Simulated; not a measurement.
# SiTe2: from a guess to a relaxed structure, part 2 of 4

Where does this trial cell of SiTe2 go when cell and atoms are let free?

DFT PBE, scalar-relativistic, plane waves, PAW. Earlier steps stand in the parts before.

## Step 3: Rough relaxation on the coarse mesh

input.yaml

```yaml
crystal:
  lattice:
    - [6.23093986, 0.0, 0.0]
    - [0.0, 6.23093986, 0.0]
    - [0.0, 0.0, 4.75328866]
  atoms:
    - { symbol: Si, position: [0.0, 0.0, 0.6097107] }
    - { symbol: Si, position: [0.0, 0.0, 0.20130471] }
    - { symbol: Te, position: [0.18217544, 0.5, 0.75493245] }
    - { symbol: Te, position: [0.81782456, 0.5, 0.75493245] }
    - { symbol: Te, position: [0.5, 0.18217544, 0.75493245] }
    - { symbol: Te, position: [0.5, 0.81782456, 0.75493245] }
basis:
  ecutwfc: 420
kpoints:
  mp_grid: { grid: [4, 4, 4] }
hamiltonian:
  xc: pbe
scf:
  occupations: { method: gaussian, width: 0.1 }
  lower_state_search: "off"
output:
  forces: true
  stress: true
  eigenvalues: true
relax:
  adjacent_minimum: "off"
  f_tol: 0.04
  max_steps: 70
  cell: { stress_tol: 0.4 }
```

Launch:

```console
$ dft run input.yaml --threads 1 --pin off --max-ram 2560MiB --backend cpu --events-out ev --progress --plain --runs-dir out
```

Log:

```text
Warning: RAYON_NUM_THREADS=1 ignored (pool sized by the plan → 1); use --threads N
Engine: dft, x86_64-unknown-linux-gnu
Pseudopotentials: kind: paw
Pseudopotential: Si, paw, valence charge 4, recommended cutoff 420 eV (normal), Si.paw
Pseudopotential: Te, paw, valence charge 16, recommended cutoff 420 eV (normal), Te.paw
Functional definition: PBE
  parameter kappa = 0.804
  parameter beta = 0.06672455060314922
  exchange = pbe_x(kappa = kappa, mu = beta*pi^2/3)
  correlation = pbe_c(beta = beta)
Crystal: 6 atoms, lattice volume = 184.545 Å³
Basis set: ecut = 420 eV, 3611 PW (Γ), exchange–correlation on 90×90×64 points (8 copies of the dense FFT grid, shifted against one another)
Bands: 44, of which v1, the nominal top of the filled ones, is band 36 counted from 1 (35 counted from 0)
Symmetry: 8 space group operations
Space group: P4mm (ITA 99), of the structure as read, at distance tolerance 5.7e-5 Å
k-points: 18 of 64 (time reversal used)
Non-local potential: Si, projectors of the file, l = 0: 2, l = 1: 2, l = 2: 2
Non-local potential: Te, projectors of the file, l = 0: 2, l = 1: 2, l = 2: 2, l = 3: 2
PAW form: soft (Blöchl's): semilocal exchange-correlation on the pseudo side does not see the compensation charge
PAW one-centre angular grid: Si, 110 points (default); XC on 64 Gauss nodes
PAW one-centre angular grid: Te, 590 points (default); XC on 64 Gauss nodes
Initial density: superposition of atomic densities (neutral atoms: chi_scale 0, normalization atom), corrected by the library's trained network
Initial wavefunctions: pseudopotential atomic-orbital guess
Functional: x = pbe(κ = 0.804, μ = 0.2195149727645171), c = pbe(β = 0.06672455060314922)
SCF iter   1: F=—  HF=-29180.514570 eV  |F-HF|=—  |Δ(HF+E_count)|=         —  Δρ=5.23e-3  dr2=9.24e-2  ethr=1.77e-3  ⟨swp⟩=8.2  Hψ=3574  notcnv=0
preconditioner: auto → LDOS  [metal: Δε(μ)=0.021 eV  Ē_g=8.445 eV  σ=0.100 eV  W_gap=0.12  n_scr=38 (ndim 8)  ℏωp=15.5 eV  f_vac=0.092  D(μ)=6.34/eV (n_scr^D=46)  β→1.0]
SCF iter   2: F=—  HF=-29180.498708 eV  |F-HF|=—  |Δ(HF+E_count)|=   1.59e-2  Δρ=2.50e-3  dr2=1.43e-2  ethr=1.28e-4  ⟨swp⟩=2.0  Hψ=1334  notcnv=0  defer=33
SCF iter   3: F=—  HF=-29180.498741 eV  |F-HF|=—  |Δ(HF+E_count)|=   3.31e-5  Δρ=8.81e-4  dr2=2.56e-3  ethr=1.98e-5  ⟨swp⟩=3.2  Hψ=1396  notcnv=0  defer=33
SCF iter   4: F=—  HF=-29180.498438 eV  |F-HF|=—  |Δ(HF+E_count)|=   3.03e-4  Δρ=4.85e-4  dr2=5.86e-4  ethr=3.56e-6  ⟨swp⟩=2.0  Hψ=1413  notcnv=0  defer=33
SCF iter   5: F=—  HF=-29180.498285 eV  |F-HF|=—  |Δ(HF+E_count)|=   1.52e-4  Δρ=1.10e-4  dr2=3.24e-5  ethr=8.14e-7  ⟨swp⟩=2.0  Hψ=1337  notcnv=0  defer=33
SCF iter   6: F=—  HF=-29180.498206 eV  |F-HF|=—  |Δ(HF+E_count)|=   7.92e-5  Δρ=4.20e-5  dr2=4.94e-6  ethr=4.50e-8  ⟨swp⟩=2.0  Hψ=992  notcnv=0  defer=33
SCF iter   7: F=—  HF=-29180.498205 eV  |F-HF|=—  |Δ(HF+E_count)|=   7.61e-7  Δρ=1.11e-5  dr2=3.15e-7  ethr=6.86e-9  ⟨swp⟩=2.7  Hψ=1339  notcnv=0  defer=33
SCF iter   8: F=-29180.498206 eV  HF=-29180.498206 eV  |F-HF|=2.02e-8  |Δ(HF+E_count)|=   9.26e-8  Δρ=3.34e-6  dr2=4.03e-8  ethr=1.39e-10  ⟨swp⟩=11.7  Hψ=3636  notcnv=0
SCF 1 converged in 8 iterations: F = -29180.498206 eV  dr2 = 4.03e-8
relax step   1: F+E_penalty+E_count = -29180.49820555 eV  Δ(F+E_penalty+E_count) = +0.000e0 eV  max|allowed force component| = 7.433e0 eV/Å  Δτ_max = 0.0000 Å  P = +22.328 GPa  Ω = 184.545 Å³  (8 SCF iters, dr2 threshold 1.00e-7 eV, accepted)
Crystal: 6 atoms, lattice volume = 202.256 Å³
Basis set: ecut = 420 eV, 3947 PW (Γ), exchange–correlation on 90×90×64 points (8 copies of the dense FFT grid, shifted against one another)
Initial density: handed on by an earlier stage of this run
Initial wavefunctions: those handed on with the density
iter 1 solved again at ethr=3.03e-3 eV; its pass at ethr=3.10e-3 eV (dr2=2.18e0 eV) is discarded
SCF iter   1: F=—  HF=-29185.507487 eV  |F-HF|=—  |Δ(HF+E_count)|=         —  Δρ=1.65e-2  dr2=2.20e0  ethr=3.03e-3  ⟨swp⟩=1.0  Hψ=4698  notcnv=0
preconditioner: auto → LDOS  [metal: Δε(μ)=0.041 eV  Ē_g=7.943 eV  σ=0.100 eV  W_gap=0.23  n_scr=38 (ndim 8)  ℏωp=14.8 eV  f_vac=0.097  D(μ)=5.00/eV (n_scr^D=30)  β→1.0]
SCF iter   2: F=—  HF=-29185.246024 eV  |F-HF|=—  |Δ(HF+E_count)|=   2.61e-1  Δρ=6.31e-3  dr2=1.69e-1  ethr=3.03e-3  ⟨swp⟩=3.2  Hψ=1309  notcnv=0  defer=3
SCF iter   3: F=—  HF=-29185.239962 eV  |F-HF|=—  |Δ(HF+E_count)|=   6.06e-3  Δρ=5.07e-3  dr2=1.09e-1  ethr=2.35e-4  ⟨swp⟩=3.0  Hψ=1793  notcnv=0  defer=31
SCF iter   4: F=—  HF=-29185.207443 eV  |F-HF|=—  |Δ(HF+E_count)|=   3.25e-2  Δρ=7.30e-4  dr2=2.72e-3  ethr=1.52e-4  ⟨swp⟩=2.1  Hψ=1519  notcnv=0  defer=31
SCF iter   5: F=—  HF=-29185.207301 eV  |F-HF|=—  |Δ(HF+E_count)|=   1.42e-4  Δρ=2.75e-4  dr2=2.88e-4  ethr=3.78e-6  ⟨swp⟩=2.0  Hψ=1421  notcnv=0  defer=31
SCF iter   6: F=—  HF=-29185.207399 eV  |F-HF|=—  |Δ(HF+E_count)|=   9.82e-5  Δρ=8.44e-5  dr2=1.79e-5  ethr=4.01e-7  ⟨swp⟩=3.0  Hψ=1474  notcnv=0  defer=31
SCF iter   7: F=—  HF=-29185.207412 eV  |F-HF|=—  |Δ(HF+E_count)|=   1.27e-5  Δρ=2.05e-5  dr2=1.24e-6  ethr=2.49e-8  ⟨swp⟩=2.0  Hψ=997  notcnv=0  defer=31
SCF iter   8: F=-29185.207412 eV  HF=-29185.207412 eV  |F-HF|=1.42e-7  |Δ(HF+E_count)|=   5.30e-7  Δρ=9.69e-6  dr2=2.29e-7  ethr=8.33e-10  ⟨swp⟩=12.0  Hψ=3592  notcnv=0
SCF 2 converged in 8 iterations: F = -29185.207412 eV  dr2 = 2.29e-7
relax step   2: F+E_penalty+E_count = -29185.20741223 eV  Δ(F+E_penalty+E_count) = -4.709e0 eV  max|allowed force component| = 2.147e0 eV/Å  Δτ_max = 0.1334 Å  P = +7.561 GPa  Ω = 202.256 Å³  energy of the carried Pulay correction = -2.986e-3 eV  (8 SCF iters, dr2 threshold 6.00e-7 eV, accepted)
Crystal: 6 atoms, lattice volume = 206.283 Å³
Basis set: ecut = 420 eV, 4063 PW (Γ), exchange–correlation on 90×90×64 points (8 copies of the dense FFT grid, shifted against one another)
iter 1 solved again at ethr=2.28e-4 eV; its pass at ethr=3.10e-3 eV (dr2=1.64e-1 eV) is discarded
SCF iter   1: F=—  HF=-29186.434834 eV  |F-HF|=—  |Δ(HF+E_count)|=         —  Δρ=5.74e-3  dr2=1.66e-1  ethr=2.28e-4  ⟨swp⟩=1.3  Hψ=4659  notcnv=0
preconditioner: auto → LDOS  [metal: Δε(μ)=0.074 eV  Ē_g=7.703 eV  σ=0.100 eV  W_gap=0.37  n_scr=38 (ndim 8)  ℏωp=14.6 eV  f_vac=0.057  D(μ)=3.94/eV (n_scr^D=18)  β→1.0]
SCF iter   2: F=—  HF=-29186.423347 eV  |F-HF|=—  |Δ(HF+E_count)|=   1.15e-2  Δρ=4.92e-3  dr2=1.17e-1  ethr=2.28e-4  ⟨swp⟩=3.3  Hψ=1430  notcnv=0  defer=1
SCF iter   3: F=—  HF=-29186.390130 eV  |F-HF|=—  |Δ(HF+E_count)|=   3.32e-2  Δρ=8.18e-4  dr2=3.69e-3  ethr=1.63e-4  ⟨swp⟩=2.6  Hψ=1160  notcnv=0  defer=8
SCF iter   4: F=—  HF=-29186.389750 eV  |F-HF|=—  |Δ(HF+E_count)|=   3.81e-4  Δρ=1.78e-4  dr2=1.08e-4  ethr=5.13e-6  ⟨swp⟩=2.0  Hψ=999  notcnv=0  defer=8
SCF iter   5: F=—  HF=-29186.389846 eV  |F-HF|=—  |Δ(HF+E_count)|=   9.64e-5  Δρ=5.77e-5  dr2=8.11e-6  ethr=1.49e-7  ⟨swp⟩=2.0  Hψ=1064  notcnv=0  defer=8
SCF iter   6: F=—  HF=-29186.389849 eV  |F-HF|=—  |Δ(HF+E_count)|=   2.72e-6  Δρ=2.46e-5  dr2=1.52e-6  ethr=1.13e-8  ⟨swp⟩=2.0  Hψ=1427  notcnv=0  defer=8
SCF iter   7: F=-29186.389849 eV  HF=-29186.389849 eV  |F-HF|=2.86e-8  |Δ(HF+E_count)|=   2.36e-8  Δρ=3.91e-6  dr2=3.74e-8  ethr=8.33e-10  ⟨swp⟩=10.1  Hψ=3396  notcnv=0
SCF 3 converged in 7 iterations: F = -29186.389849 eV  dr2 = 3.74e-8
relax step   3: F+E_penalty+E_count = -29186.38984865 eV  Δ(F+E_penalty+E_count) = -1.182e0 eV  max|allowed force component| = 1.081e0 eV/Å  Δτ_max = 0.1357 Å  P = +3.450 GPa  Ω = 206.283 Å³  energy of the carried Pulay correction = -3.628e-3 eV  (7 SCF iters, dr2 threshold 6.00e-7 eV, accepted)
[... from here on, the SCF cycles and remarks between the steps are left out ...]
relax step   4: F+E_penalty+E_count = -29186.68551593 eV  Δ(F+E_penalty+E_count) = -2.957e-1 eV  max|allowed force component| = 5.840e-1 eV/Å  Δτ_max = 0.1166 Å  P = +2.625 GPa  Ω = 207.533 Å³  energy of the carried Pulay correction = -3.824e-3 eV  (7 SCF iters, dr2 threshold 6.00e-7 eV, accepted)
relax step   5: F+E_penalty+E_count = -29186.94895319 eV  Δ(F+E_penalty+E_count) = -2.634e-1 eV  max|allowed force component| = 3.578e-1 eV/Å  Δτ_max = 0.1081 Å  P = +0.430 GPa  Ω = 228.146 Å³  energy of the carried Pulay correction = -6.893e-3 eV  (8 SCF iters, dr2 threshold 6.00e-7 eV, accepted)
relax step   6: F+E_penalty+E_count = -29186.97108881 eV  Δ(F+E_penalty+E_count) = -2.214e-2 eV  max|allowed force component| = 6.904e-2 eV/Å  Δτ_max = 0.0414 Å  P = -0.087 GPa  Ω = 228.061 Å³  energy of the carried Pulay correction = -6.881e-3 eV  (7 SCF iters, dr2 threshold 6.00e-7 eV, accepted)
relax step   7: F+E_penalty+E_count = -29186.97283109 eV  Δ(F+E_penalty+E_count) = -1.742e-3 eV  max|allowed force component| = 4.004e-2 eV/Å  Δτ_max = 0.0619 Å  P = -0.001 GPa  Ω = 227.759 Å³  energy of the carried Pulay correction = -6.838e-3 eV  (7 SCF iters, dr2 threshold 2.98e-7 eV, accepted)
relax step   8: F+E_penalty+E_count = -29186.97776688 eV  Δ(F+E_penalty+E_count) = -4.936e-3 eV  max|allowed force component| = 9.362e-2 eV/Å  Δτ_max = 0.1955 Å  P = +0.109 GPa  Ω = 227.687 Å³  energy of the carried Pulay correction = -6.828e-3 eV  (9 SCF iters, dr2 threshold 1.00e-7 eV, accepted)
relax step   9: F+E_penalty+E_count = -29186.98090832 eV  Δ(F+E_penalty+E_count) = -3.141e-3 eV  max|allowed force component| = 1.326e-1 eV/Å  Δτ_max = 0.1923 Å  P = +0.099 GPa  Ω = 228.100 Å³  energy of the carried Pulay correction = -6.887e-3 eV  (8 SCF iters, dr2 threshold 5.48e-7 eV, accepted)
relax step  10: F+E_penalty+E_count = -29186.98021358 eV  Δ(F+E_penalty+E_count) = +6.947e-4 eV  max|allowed force component| = 1.890e-1 eV/Å  Δτ_max = 0.0825 Å  P = -0.025 GPa  Ω = 228.525 Å³  energy of the carried Pulay correction = -6.947e-3 eV  (7 SCF iters, dr2 threshold 6.00e-7 eV, rejected (line search))
relax step  11: F+E_penalty+E_count = -29186.98170334 eV  Δ(F+E_penalty+E_count) = -7.950e-4 eV  max|allowed force component| = 1.678e-2 eV/Å  Δτ_max = 0.0402 Å  P = +0.018 GPa  Ω = 228.364 Å³  energy of the carried Pulay correction = -6.924e-3 eV  (9 SCF iters, accepted)
Basis set: ecut = 420 eV, 4451 PW (Γ), exchange–correlation on 96×96×60 points (8 copies of the dense FFT grid, shifted against one another)
Initial wavefunctions: pseudopotential atomic-orbital guess (no wavefunctions were taken with the density)
iter 1 solved again at ethr=9.16e-7 eV; its pass at ethr=3.10e-3 eV (dr2=6.60e-4 eV) is discarded
SCF iter   1: F=—  HF=-29187.001648 eV  |F-HF|=—  |Δ(HF+E_count)|=         —  Δρ=5.57e-4  dr2=6.06e-5  ethr=9.16e-7  ⟨swp⟩=3.0  Hψ=5255  notcnv=0
preconditioner: auto → LDOS  [metal: Δε(μ)=0.073 eV  Ē_g=7.426 eV  σ=0.100 eV  W_gap=0.39  n_scr=38 (ndim 8)  ℏωp=13.9 eV  f_vac=0.069  D(μ)=3.98/eV (n_scr^D=22)  β→1.0]
SCF iter   2: F=—  HF=-29187.011632 eV  |F-HF|=—  |Δ(HF+E_count)|=   9.98e-3  Δρ=8.50e-5  dr2=2.13e-5  ethr=8.42e-8  ⟨swp⟩=2.0  Hψ=1451  notcnv=0
SCF iter   3: F=—  HF=-29187.011613 eV  |F-HF|=—  |Δ(HF+E_count)|=   1.87e-5  Δρ=2.95e-5  dr2=2.39e-6  ethr=2.96e-8  ⟨swp⟩=2.0  Hψ=1443  notcnv=0
SCF iter   4: F=—  HF=-29187.011636 eV  |F-HF|=—  |Δ(HF+E_count)|=   2.25e-5  Δρ=1.06e-5  dr2=5.67e-7  ethr=3.32e-9  ⟨swp⟩=2.0  Hψ=1444  notcnv=0
SCF iter   5: F=—  HF=-29187.011636 eV  |F-HF|=—  |Δ(HF+E_count)|=   2.33e-7  Δρ=2.14e-6  dr2=2.46e-8  ethr=7.88e-10  ⟨swp⟩=3.0  Hψ=1507  notcnv=0
SCF iter   6: F=—  HF=-29187.011636 eV  |F-HF|=—  |Δ(HF+E_count)|=   1.13e-8  Δρ=9.10e-7  dr2=4.58e-9  ethr=5.33e-12  ⟨swp⟩=7.4  Hψ=3105  notcnv=0
SCF iter   7: F=-29187.011636 eV  HF=-29187.011636 eV  |F-HF|=1.89e-10  |Δ(HF+E_count)|=  1.09e-10  Δρ=3.11e-7  dr2=5.77e-10  ethr=5.33e-12  ⟨swp⟩=5.0  Hψ=2540  notcnv=0
SCF 12 converged in 7 iterations: F = -29187.011636 eV  dr2 = 5.77e-10
relax step  12: F+E_penalty+E_count = -29187.01163615 eV  Δ(F+E_penalty+E_count) = -2.993e-2 eV  max|allowed force component| = 1.720e-2 eV/Å  Δτ_max = 0.0000 Å  P = +0.260 GPa  Ω = 228.364 Å³  stress off target by 3.69e-1 GPa  SCF on the basis re-selected at this cell (its energy is not comparable with the rows above)  (7 SCF iters)
basis re-selected at this cell: Δ(F+E_penalty+E_count) = -2.993e-2 eV, ΔP = +0.242 GPa vs the last step (what re-selecting the basis moved, of the pressure what is left beyond the Pulay correction that the steps carried, after the strain that the cell walked since its last selection, with what the two solves' SCF thresholds leave and, on support functions, any second-order correction that the steps lacked; it is no measure of the basis error at this ecutwfc). The dense FFT grid was sized anew with the basis: this SCF ran on 48×48×30 points, the steps before it on 45×45×32, so part of this shift can come from that change (see relax.cell in the input reference). This SCF's stress stands 3.69e-1 GPa from its target on what of the cell is left free (relax.cell.stress_tol is 4.00e-1 GPa) and its largest allowed force component is 1.72e-2 eV/Å (relax.f_tol is 4.00e-2 eV/Å): within both
SCF converged after 7 iterations
Free energy (F): -29187.011636 eV
Harris-Foulkes:  -29187.011636 eV  (|F-HF|=1.89e-10)
Internal energy: -29186.991743 eV  (E = F + TS)
E sigma→0 (E₀):  -29187.001690 eV
Entropy (-TS):   -0.019893 eV (-3.315 meV/atom)
Fermi energy:    5.190363 eV
--- Per-component energies (eV) ---
  E_band       = -1285.375388
  E_kinetic    = 792.844259
  E_local      = -7539.456041  (includes V_loc(G=0)·N_el)
  E_nonlocal   = -1189.113437
  E_hartree    = 4336.895932
  E_xc         = -601.348923
  E_vxc        = -501.229724  (∫ρ·V_xc dr)
  E_paw        = -19672.886693  (= ΣΔE_a)
  E_vpaw       = -1522.211621  (= ΣTr[D̂ρ^β])
  E_aug_tail   = -0.000706  (compensation charges beyond the density's cutoff)
  E_ewald      = -5313.926134
  E_smearing   = -0.019893  (= −TS)
  E_closure    = 0.000000  (closes the sum)
  Σ components = -29187.011636   (vs F -29187.011636, Δ=0.00e0)
--- Forces (eV/Å), atoms counted from 1 ---
  atom   1  Si    -0.00000000     0.00000000     0.01561585
  atom   2  Si     0.00000000     0.00000000    -0.01720193
  atom   3  Te     0.00115691     0.00000000     0.00039652
  atom   4  Te    -0.00115691    -0.00000000     0.00039652
  atom   5  Te     0.00000000     0.00115691     0.00039652
  atom   6  Te    -0.00000000    -0.00115691     0.00039652
  max |Σ_I F_I| component: 4.45e-9 eV/Å
--- Stress (GPa, compression-positive) ---
        0.369128      -0.000000      -0.000000
       -0.000000       0.369128      -0.000000
       -0.000000      -0.000000       0.041675
  P = ⅓ Tr σ = 0.2600 GPa (2.600 kbar)
--- Band table (eV; the first three rows and the last of 18) ---
  k-point 0: bands = ["-32.2815", "-32.2340", "-32.2046", "-32.2046", "-32.1725", "-32.1725", "-32.1568", "-32.0869", "-32.0191", "-32.0148", "-32.0109", "-32.0109", "-31.9807", "-31.9774", "-31.9738", "-31.9738", "-31.9727", "-31.9238", "-31.9238", "-31.9082", "-8.1839", "-5.7964", "-5.7964", "-4.8885", "-4.5988", "-0.3586", "0.8078", "1.3421", "2.1908", "2.1908", "2.5351", "3.7162", "3.9773", "3.9773", "4.6921", "4.6921", "5.2806", "5.6919", "6.8952", "6.8952", "7.9689", "8.6045", "9.2405", "9.2405"]
  k-point 1: bands = ["-32.2815", "-32.2340", "-32.2046", "-32.2046", "-32.1725", "-32.1725", "-32.1568", "-32.0869", "-32.0192", "-32.0149", "-32.0110", "-32.0110", "-31.9804", "-31.9775", "-31.9739", "-31.9739", "-31.9727", "-31.9235", "-31.9235", "-31.9079", "-8.1189", "-5.7343", "-5.7343", "-4.8177", "-4.1643", "-0.8081", "-0.2038", "0.8827", "1.9253", "2.4364", "2.4364", "3.8684", "3.8684", "4.2760", "4.2760", "4.4824", "5.7938", "6.2150", "6.5178", "6.5178", "7.6850", "7.6850", "8.0338", "9.4666"]
  k-point 2: bands = ["-32.2815", "-32.2340", "-32.2046", "-32.2046", "-32.1725", "-32.1725", "-32.1568", "-32.0869", "-32.0193", "-32.0150", "-32.0111", "-32.0111", "-31.9800", "-31.9775", "-31.9740", "-31.9740", "-31.9728", "-31.9232", "-31.9232", "-31.9075", "-8.0513", "-5.6698", "-5.6698", "-4.7434", "-3.0202", "-2.7041", "-0.1586", "0.9612", "1.3106", "2.7467", "2.7467", "3.3451", "3.3451", "3.8698", "4.7814", "4.7814", "5.2426", "5.2426", "5.8970", "7.4868", "7.4868", "8.1012", "8.6860", "9.4284"]
  k-point 17: bands = ["-32.2886", "-32.2133", "-32.1979", "-32.1979", "-32.1932", "-32.1932", "-32.1359", "-32.0943", "-32.0199", "-32.0134", "-32.0134", "-32.0077", "-31.9783", "-31.9783", "-31.9782", "-31.9720", "-31.9654", "-31.9307", "-31.9307", "-31.8994", "-7.6812", "-6.3739", "-6.3739", "-3.2849", "-3.0973", "-2.6876", "0.7611", "1.2717", "1.2717", "1.7473", "2.4623", "2.4623", "2.5260", "4.3550", "4.3550", "5.2434", "5.5265", "5.5265", "5.9793", "6.7015", "6.7015", "8.7076", "9.5169", "10.2540"]
--- Relaxed structure (11 steps of the walk, 10 accepted, 1 SCFs on fresh bases) ---
  F+E_penalty+E_count = -29187.01163615 eV   max|allowed force component| = 1.720e-2 eV/Å   (the final SCF, on the basis selected at the relaxed cell)
  cell:  # Å, volume = 228.3644 Å³
    - [7.1564286177105565, 0.0, -1.554493702844061e-33]
    - [0.0, 7.1564286177105565, 0.0]
    - [-1.1858495597436378e-33, 0.0, 4.458981991526981]
  atoms:
    - { symbol: Si, position: [-7.424127616714787e-19, 8.990154535865538e-20, 0.5656580638922797] }
    - { symbol: Si, position: [-7.424127616714788e-19, 8.990154535865538e-20, 0.051647858979763185] }
    - { symbol: Te, position: [0.22443882207438445, 0.49999999999999994, 0.8033598217819891] }
    - { symbol: Te, position: [0.7755611779256155, 0.49999999999999994, 0.8033598217819891] }
    - { symbol: Te, position: [0.49999999999999994, 0.22443882207438445, 0.8033598217819891] }
    - { symbol: Te, position: [0.49999999999999994, 0.7755611779256155, 0.8033598217819891] }
```

It took 4.1 min on 1 thread of AMD EPYC (Zen 3), shared host; peak memory 0.49 GiB.

Relaxation path:

| step | energy from step 1 (eV/cell) | largest force component (eV/Å) | pressure (GPa) | volume (Å³) |
| --- | --- | --- | --- | --- |
| 1 | 0.0000 | 7.4326 | 22.33 | 184.54 |
| 2 | -4.7092 | 2.1472 | 7.56 | 202.26 |
| 3 | -5.8916 | 1.0815 | 3.45 | 206.28 |
| 4 | -6.1873 | 0.5840 | 2.62 | 207.53 |
| 5 | -6.4507 | 0.3578 | 0.43 | 228.15 |
| 6 | -6.4729 | 0.0690 | -0.09 | 228.06 |
| 7 | -6.4746 | 0.0400 | 0.00 | 227.76 |
| 8 | -6.4796 | 0.0936 | 0.11 | 227.69 |
| 9 | -6.4827 | 0.1326 | 0.10 | 228.10 |
| 10 | -6.4820 | 0.1890 | -0.02 | 228.53 |
| 11 | -6.4835 | 0.0168 | 0.02 | 228.36 |
| 12 | -6.5134 | 0.0172 | 0.26 | 228.36 |

Step 1 is the start. Step 12 repeats the geometry before it on a plane-wave basis chosen anew for that cell, so its energy need not be comparable with the rows above. Step 10 was tried and not accepted.

|  | before | after | change |
| --- | --- | --- | --- |
| a (Å) | 6.231 | 7.156 | +14.9 % |
| b (Å) | 6.231 | 7.156 | +14.9 % |
| c (Å) | 4.753 | 4.459 | -6.2 % |
| volume (Å³/atom) | 30.76 | 38.06 | +23.7 % |
| shortest distance (Å) | 1.941 | 2.167 | +11.6 % |
| space group (0.01 Å) | P4mm | P4mm | same |

The end holds layers, chains or molecules that no bond joins, and this functional has no dispersion term, so the space between them comes out too large.

Forces and stress were held to the start's 8 operations: a distortion of lower symmetry was not tested.

(Continued in part 3 of 4.)
